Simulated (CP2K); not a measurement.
**AM1 run of C2H6O2Si (SMILES COC(=O)[SiH3])**

Aim: the energy difference between two shapes of C2H6O2Si at AM1, from 2 runs. 

The results are computed with CP2K 2026.2.

5 further runs of the same task are left out: 1 that didn't finish, 4 set aside as unsound or not needed.

## (1) The system as given

C2H6O2Si: 11 atoms, total charge 0, spin state singlet. As SMILES, `COC(=O)[SiH3]`. The shape is that of a GFN2-xTB optimisation. This is one conformer, not always the lowest.

Bond lengths: C1–O2 1.424 Å, O2–C3 1.338 Å, C3–O4 1.207 Å, C3–Si5 1.916 Å, C1–H6 1.092 Å, C1–H7 1.087 Å, C1–H8 1.092 Å, Si5–H9 1.459 Å, Si5–H10 1.462 Å, Si5–H11 1.462 Å. Some angles: C1–O2–C3 117.1°, O2–C3–O4 123.1°, O2–C3–Si5 110.9°, O4–C3–Si5 126.0°, O2–C1–H6 110.1°, O2–C1–H7 106.5°, O2–C1–H8 110.1°, C3–Si5–H9 107.1°, C3–Si5–H10 107.6°, C3–Si5–H11 107.4°.

## (2) Energy and gradient at AM1

The input, molecule.pdb:

```
HETATM    1 C    MOL A   1      -1.469  -1.201   0.661  1.00  0.00           C
HETATM    2 O    MOL A   1      -0.733  -0.023   0.347  1.00  0.00           O
HETATM    3 C    MOL A   1       0.471  -0.188  -0.213  1.00  0.00           C
HETATM    4 O    MOL A   1       0.944  -1.272  -0.453  1.00  0.00           O
HETATM    5 Si   MOL A   1       1.294   1.504  -0.574  1.00  0.00          SI
HETATM    6 H    MOL A   1      -1.673  -1.770  -0.248  1.00  0.00           H
HETATM    7 H    MOL A   1      -2.396  -0.872   1.124  1.00  0.00           H
HETATM    8 H    MOL A   1      -0.897  -1.829   1.347  1.00  0.00           H
HETATM    9 H    MOL A   1       0.443   2.530   0.019  1.00  0.00           H
HETATM   10 H    MOL A   1       2.631   1.479   0.016  1.00  0.00           H
HETATM   11 H    MOL A   1       1.386   1.643  -2.026  1.00  0.00           H
END
```

The input, run.inp:

```
&global
 project run
 run_type ENERGY_FORCE
 print_level MEDIUM
&end

&force_eval
 method QUICKSTEP
 &dft
  charge 0
  multiplicity 1
  &qs
   method AM1
   eps_default 1.0E-10
   &se
    &coulomb
     cutoff [angstrom] 50
     rc_range [angstrom] 0
    &end
    &exchange
     cutoff [angstrom] 50
     rc_range [angstrom] 0
    &end
   &end
  &end
  &poisson
   periodic NONE
   poisson_solver ANALYTIC
  &end
  &scf
   scf_guess ATOMIC
   eps_scf 1.0E-06
   max_scf 50
   &ot ON
    minimizer DIIS
    preconditioner FULL_SINGLE_INVERSE
   &end
   &outer_scf
    eps_scf 1.0E-06
    max_scf 8
   &end
  &end
  &print
   &moments
    periodic F
    reference COM
    max_moment 1
   &end
   &mo_cubes
    nlumo 3
    nhomo -1
    write_cube F
   &end
   &hirshfeld OFF
   &end
  &end
 &end
 &subsys
  &cell
   abc [angstrom] 15 14.4 13.4
   periodic NONE
  &end
  &topology
   coord_file_name molecule.pdb
   coord_file_format PDB
   conn_file_format OFF
   &center_coordinates
   &end
  &end
 &end
 &print
  &forces ON
  &end
 &end
&end
```

The run is started by

```sh
OMP_NUM_THREADS=1 cp2k.psmp run.inp > run.out
```

Output:

```text
CP2K| version string:                                       CP2K version 2026.2
[...]
 GLOBAL| Method name                                                        CP2K
[...]
 GLOBAL| Run type                                                   ENERGY_FORCE
[...]
                             - Atoms:                                         11
[...]
                             - Spherical basis functions:                     26
[...]
 Number of electrons:                                                         30
[...]
     1 OT DIIS     0.80E-01    0.0     0.28659881       -32.5350744119 -3.25E+01
[...]
    17 OT DIIS     0.80E-01    0.0     0.00000066       -39.0744979147 -9.32E-11
  *** SCF run converged in    17 steps ***
  Core-core repulsion energy [eV]:                           2260.53540426423342
  Core Hamiltonian energy [eV]:                             -1694.84726927725887
  Two-electron integral energy [eV]:                        -3257.91859349150900
  Electronic energy [eV]:                                   -3323.80656602301315
  Total energy [eV]:                                        -1063.27116175878018
  Atomic reference energy [eV]:                              1059.45373249875138
  Heat of formation [kcal/mol]:                               -88.03201702054868
[...]
 SE_DIPOLE| Moment [Debye]          0.51488364      -1.63476515      -0.26547018
 SE_DIPOLE| Derivative [a.u.]       0.00000000       0.00000000       0.00000000
 *** WARNING in qs_scf_post_se.F:140 :: Printing of MO cube files not ***
 *** implemented for Semi-Empirical method.                           ***
 ENERGY| Total FORCE_EVAL ( QS ) energy [hartree]            -39.074497914739482
 FORCES| Atomic forces [hartree/bohr]
 FORCES|   Atom     x               y               z               |f|
 FORCES|      1  3.66356073E-03  2.15352161E-03 -1.42061599E-03   4.48079037E-03
 FORCES|      2 -2.13055673E-02 -2.64838777E-03  9.75089861E-03   2.35801014E-02
 FORCES|      3  2.39626934E-02  7.01530839E-02 -1.02945444E-02   7.48441280E-02
 FORCES|      4  1.06539952E-02 -5.50365218E-02 -5.84587980E-03   5.63622273E-02
 FORCES|      5 -7.07836749E-03 -8.83285651E-03  2.97091351E-03   1.17025197E-02
 FORCES|      6 -3.50545470E-03 -8.75212777E-03 -1.72905212E-02   1.96939097E-02
 FORCES|      7 -1.71766562E-02  1.02041626E-02  8.70298603E-03   2.17923018E-02
 FORCES|      8  1.09337236E-02 -1.00329375E-02  1.28856765E-02   1.96531628E-02
 FORCES|      9  2.10799221E-03  1.81384289E-03 -8.72518947E-04   2.91460915E-03
 FORCES|     10 -1.71390983E-03  5.55599913E-04  4.61433200E-05   1.80230612E-03
 FORCES|     11 -5.42009755E-04  4.22620558E-04  1.36746235E-03   1.53046921E-03
 FORCES| Sum    -6.93889390E-16 -1.00613962E-15  1.11022302E-16
 FORCES| Total atomic force                                       1.22724299E-15
[...]
```

Wall time 1.8 s (1 thread of Intel Xeon Platinum 8488C (Sapphire Rapids), shared host); peak memory 0.19 GiB.

## (3) The distorted shape

The input, molecule.pdb:

```
HETATM    1 C    MOL A   1      -1.414  -1.147   0.587  1.00  0.00           C
HETATM    2 O    MOL A   1      -0.746   0.030   0.316  1.00  0.00           O
HETATM    3 C    MOL A   1       0.462  -0.127  -0.254  1.00  0.00           C
HETATM    4 O    MOL A   1       0.852  -1.284  -0.319  1.00  0.00           O
HETATM    5 Si   MOL A   1       1.277   1.543  -0.593  1.00  0.00          SI
HETATM    6 H    MOL A   1      -1.732  -1.685  -0.203  1.00  0.00           H
HETATM    7 H    MOL A   1      -2.408  -0.843   1.213  1.00  0.00           H
HETATM    8 H    MOL A   1      -0.993  -1.897   1.300  1.00  0.00           H
HETATM    9 H    MOL A   1       0.441   2.638   0.065  1.00  0.00           H
HETATM   10 H    MOL A   1       2.523   1.540  -0.006  1.00  0.00           H
HETATM   11 H    MOL A   1       1.346   1.639  -2.081  1.00  0.00           H
END
```

The input, mol.inp:

```
&GLOBAL
    PROJECT_NAME mol
    RUN_TYPE ENERGY_FORCE
    PRINT_LEVEL MEDIUM
&END GLOBAL
&FORCE_EVAL
    METHOD QUICKSTEP
    &DFT
        CHARGE 0
        MULTIPLICITY 1
        &QS
            METHOD AM1
            EPS_DEFAULT 1.0E-10
            &SE
                &COULOMB
                    CUTOFF [angstrom] 50
                    RC_RANGE [angstrom] 0
                &END COULOMB
                &EXCHANGE
                    CUTOFF [angstrom] 50
                    RC_RANGE [angstrom] 0
                &END EXCHANGE
            &END SE
        &END QS
        # cluster boundary conditions
        &POISSON
            PERIODIC NONE
            POISSON_SOLVER ANALYTIC
        &END POISSON
        # self-consistent field
        &SCF
            SCF_GUESS ATOMIC
            EPS_SCF 1.0E-06
            MAX_SCF 50
            &OT ON
                MINIMIZER DIIS
                PRECONDITIONER FULL_SINGLE_INVERSE
            &END OT
            &OUTER_SCF
                EPS_SCF 1.0E-06
                MAX_SCF 8
            &END OUTER_SCF
        &END SCF
        # extra output
        &PRINT
            &MOMENTS
                PERIODIC F
                REFERENCE COM
                MAX_MOMENT 1
            &END MOMENTS
            &MO_CUBES
                NLUMO 3
                NHOMO -1
                WRITE_CUBE F
            &END MO_CUBES
            &HIRSHFELD OFF
            &END HIRSHFELD
        &END PRINT
    &END DFT
    # atoms, cell and kinds
    &SUBSYS
        &CELL
            ABC [angstrom] 14.9 14.5 13.4
            PERIODIC NONE
        &END CELL
        &TOPOLOGY
            COORD_FILE_NAME molecule.pdb
            COORD_FILE_FORMAT PDB
            CONN_FILE_FORMAT OFF
            &CENTER_COORDINATES
            &END CENTER_COORDINATES
        &END TOPOLOGY
    &END SUBSYS
    # extra output
    &PRINT
        &FORCES ON
        &END FORCES
    &END PRINT
&END FORCE_EVAL
```

The run is started by

```sh
OMP_NUM_THREADS=1 cp2k.psmp -i mol.inp -o mol.out
```

Output, shortened:

```text
CP2K| version string:                                       CP2K version 2026.2
[...]
 GLOBAL| Method name                                                        CP2K
[...]
 GLOBAL| Run type                                                   ENERGY_FORCE
[...]
                             - Atoms:                                         11
[...]
                             - Spherical basis functions:                     26
[...]
 Number of electrons:                                                         30
[...]
     1 OT DIIS     0.80E-01    0.0     0.29021074       -32.5163366338 -3.25E+01
[...]
    17 OT DIIS     0.80E-01    0.0     0.00000097       -39.0509896286 -3.89E-10
  *** SCF run converged in    17 steps ***
  Core-core repulsion energy [eV]:                           2276.73885339699473
  Core Hamiltonian energy [eV]:                             -1693.51862706298925
  Two-electron integral energy [eV]:                        -3291.70339019432731
  Electronic energy [eV]:                                   -3339.37032216015314
  Total energy [eV]:                                        -1062.63146876315818
  Atomic reference energy [eV]:                              1059.45373249875138
  Heat of formation [kcal/mol]:                               -73.28034492850185
[...]
 SE_DIPOLE| Moment [Debye]          0.23694401      -1.98120215       0.06611532
 SE_DIPOLE| Derivative [a.u.]       0.00000000       0.00000000       0.00000000
 *** WARNING in qs_scf_post_se.F:140 :: Printing of MO cube files not ***
 *** implemented for Semi-Empirical method.                           ***
 ENERGY| Total FORCE_EVAL ( QS ) energy [hartree]            -39.050989628715875
[...]
```

Run time: 1.9 s. Hardware: 1 thread of Intel Xeon Platinum 8488C (Sapphire Rapids), shared host; peak memory 0.18 GiB.

## (4) Results

At AM1:

| quantity | value |
| --- | --- |
| first shape: total energy | -39.07450 Eh |
| first shape: dipole moment | 1.73 D |
| first shape: heat of formation at this unrelaxed shape | -88.0 kcal/mol |
| first shape: largest force on an atom | 3.849 eV/Å |
| distorted shape: total energy | -39.05099 Eh |
| distorted shape: dipole moment | 2.00 D |
| distorted shape: heat of formation at this unrelaxed shape | -73.3 kcal/mol |
| distorted shape: largest force on an atom | 6.837 eV/Å |
| energy change with the atoms displaced | 0.640 eV |

What this shows: With the atoms displaced the energy rises by 0.64 eV (61.7 kJ/mol). The first shape isn't relaxed at this level, so the change isn't measured from a minimum. The largest force (first shape) is 3.85 eV/Å: the shape isn't a stationary point for this species at this level.
